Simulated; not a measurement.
# CaIr2: from a guess to a relaxed structure, part 3 of 3

Aim: relax a trial structure of CaIr2 and see where it ends.

DFT PBE, scalar-relativistic, plane waves, PAW. The steps go on from the part before.

### 5 Relaxation on the finer mesh

The end of the coarse run is made exact in the group found at a tolerance of 0.06 Å and reduced to its primitive cell.

input.yaml reads:

```yaml
crystal:
  lattice:
    - [4.2057082005, 0.0, 0.0]
    - [-2.1028541003, 3.6422501426, 0.0]
    - [0.0, 0.0, 4.3376318419]
  atoms:
    - { symbol: Ca, position: [0.0, 0.0, 0.0] }
    - { symbol: Ir, position: [0.3333333333, 0.6666666667, 0.5] }
    - { symbol: Ir, position: [0.6666666667, 0.3333333333, 0.5] }
basis:
  ecutwfc: 420
kpoints:
  mp_grid: { grid: [12, 12, 10] }
hamiltonian:
  xc: pbe
scf:
  occupations: { method: gaussian, width: 0.1 }
output:
  forces: true
  stress: true
  eigenvalues: true
  write_density: true
  write_potential: true
  elf: true
  volumetric_format: npy
relax:
  adjacent_minimum: "off"
  f_tol: 0.01
  max_steps: 80
  cell: { stress_tol: 0.05 }
```

The run is started by

```bash
$ dft run input.yaml --threads 1 --pin off --max-ram 2560MiB --backend cpu --events-out ev --progress --plain --runs-dir out
```

What it wrote, shortened:

```text
Warning: RAYON_NUM_THREADS=1 ignored (pool sized by the plan → 1); use --threads N
[...]
Pseudopotentials: kind: paw
Pseudopotential: Ca, paw, valence charge 10, recommended cutoff 420 eV (normal), Ca.paw
Pseudopotential: Ir, paw, valence charge 17, recommended cutoff 420 eV (normal), Ir.paw
Functional definition: PBE
[...]
Crystal: 3 atoms, lattice volume = 66.445 Å³
[...]
  cell:  # Å, volume = 66.5253 Å³
    - [4.2019976697537, 2.8842248818264536e-11, -1.3332179912103285e-34]
    - [-2.100998834901828, 3.639036728635297, 5.285011592422302e-34]
    - [-1.0312785389431344e-34, 5.500152207696716e-34, 4.350551584482312]
  atoms:
    - { symbol: Ca, position: [-1.7558968621380617e-35, 1.3219368996007808e-35, -3.7000411257117865e-36] }
    - { symbol: Ir, position: [0.33333333333333326, 0.6666666666666666, 0.5] }
    - { symbol: Ir, position: [0.6666666666666665, 0.3333333333333333, 0.5] }
```

It took 39 s on 1 thread of Arm Neoverse V2, shared host; peak memory 0.45 GiB.

The steps of the relaxation:

| step | energy from step 1 (eV/cell) | largest force component (eV/Å) | pressure (GPa) | volume (Å³) |
| --- | --- | --- | --- | --- |
| 1 | 0.0000 | 0.0000 | -0.13 | 66.44 |
| 2 | -0.0002 | 0.0000 | 0.15 | 66.46 |
| 3 | -0.0002 | 0.0000 | -0.02 | 66.53 |
| 4 | -0.0002 | 0.0000 | -0.02 | 66.53 |

Step 1 is the start. Step 4 repeats the geometry before it on a plane-wave basis chosen anew for that cell, so its energy need not be comparable with the rows above.

|  | before | after | change |
| --- | --- | --- | --- |
| a (Å) | 4.206 | 4.202 | -0.1 % |
| b (Å) | 4.206 | 4.202 | -0.1 % |
| c (Å) | 4.338 | 4.351 | +0.3 % |
| volume (Å³/atom) | 22.15 | 22.18 | +0.1 % |
| shortest distance (Å) | 2.428 | 2.426 | -0.1 % |
| space group (0.01 Å) | P6/mmm | P6/mmm | same |

The run keeps the 24 symmetry operations of the start, so it could not have lowered the symmetry.

Density in a lattice plane of the grid's cell (edges 4.20 and 4.20 Å, at 0.500 of the third edge), which holds Ir.

Ten even steps from ' ' (0.07 e/Å³) to '@' (9.01 e/Å³):
```
                                                
                ............                    
              ..::--==----....                  
          ..::==++**##**==::..                  
        ..::++##%%@@@@##++::..                  
      ..::++##@@@@@@@@##==::                    
      ..==##@@@@@@@@%%++--..                    
    ..::++##@@@@@@%%**--..                      
    ..::==**%%%%##++--..        ....::::....    
    ..::--==++==--::..      ..::--==++==--::..  
      ....::::....        ..--++##%%%%**==::..  
                        ..--**%%@@@@@@##++::..  
                      ..--++%%@@@@@@@@##==..    
                      ::==##@@@@@@@@##++::..    
                    ..::++##@@@@%%##++::..      
                    ..::==**##**++==::..        
                    ....----==--::..            
                      ............              
                                                
                                                
```
Columns run along the first of these edges and rows up along the second, over one cell in 24 and 20 even steps from the bottom left corner. Atoms in the plane (fractional): Ir at (0.33, 0.67), Ir at (0.67, 0.33).

ELF in the same plane.

Ten even steps from '0' (0.15) to '9' (0.69):
```
001223333334433333322100
112222223455543222221100
222212346788753212222111
332123689999974212232222
332247998789973223332223
432369975589963333322223
433589754689743333211123
434689877897534332232223
434689999875443345665433
434689998643434689998643
433456654334457899998643
432223223343579877898643
432111233334798645798533
432222333336998557996323
332223332237998789974223
322223221247999998632123
211122221235788764321222
100112222234555432222221
000122333333443333332210
000123344444444444332100
```
Columns run along the first of these edges and rows up along the second, over one cell in 24 and 20 even steps from the bottom left corner. Atoms in the plane (fractional): Ir at (0.33, 0.67), Ir at (0.67, 0.33).

Both are smooth fields of the valence electrons: close to the nuclei they are not physical.

### 6 A run with other settings

input.yaml reads:

```yaml
crystal:
  lattice:
    - [4.2019976698, 0.0, 0.0]
    - [-2.1009988349, 3.6390367286, 0.0]
    - [0.0, 0.0, 4.3505515845]
  atoms:
    - { symbol: Ca, position: [0.0, 0.0, 0.0] }
    - { symbol: Ir, position: [0.3333333333, 0.6666666667, 0.5] }
    - { symbol: Ir, position: [0.6666666667, 0.3333333333, 0.5] }
basis:
  ecutwfc: 420
kpoints:
  mp_grid: { grid: [12, 12, 10] }
hamiltonian:
  xc: pbe
scf:
  occupations: { method: gaussian, width: 0.1 }
  convergence: { dr2_threshold: 0.0 }
  max_iter: 80
output:
  forces: true
  eigenvalues: true
  stress: true
```

The run is started by

```bash
$ dft run input.yaml --threads 1 --pin off --max-ram 2560MiB --backend cpu --events-out ev --progress --plain --runs-dir out
```

What it wrote:

```text
Error: invalid value for `scf.convergence.dr2_threshold`: must be finite and > 0; got 0 eV
```

Wall time 0.02 s (1 thread of Arm Neoverse V2, shared host); peak memory 0.03 GiB.

### 7 Why it ended so

The program refused the input before any cycle. Its message: «invalid value for `scf.convergence.dr2_threshold`: must be finite and > 0; got 0 eV»

Look at the input: scf.convergence.dr2_threshold is 0.0. The number typed is not permitted for that setting.

The cure: delete scf.convergence.dr2_threshold (the default then holds).

### 8 What came out

What follows sums up all 3 parts. Changes of volume or cell count from the first structure of part 1.

```
                              quantity                                                                       value
symmetry at the end (tolerance 0.05 Å)                                                space group P6/mmm (No. 191)
                     conventional cell  a = 4.202 Å, b = 4.202 Å, c = 4.351 Å, α = 90.00°, β = 90.00°, γ = 120.00°
                                volume                                                               22.18 Å³/atom
              energy over the elements                                                               -0.14 eV/atom
                       gap on the mesh                                                                none (metal)
```

In words: The symmetry goes from space group P-3m1 (No. 164) to space group P6/mmm (No. 191), and the volume per atom grows by 46.7 % from the first guess. It lies below the elements, which doesn't yet make it stable: competing phases were not computed in this session. No finished test with a distortion of lower symmetry is shown, so the end may be a saddle point. Spin-orbit coupling is left out for Ir. Other magnetic orders were not searched.
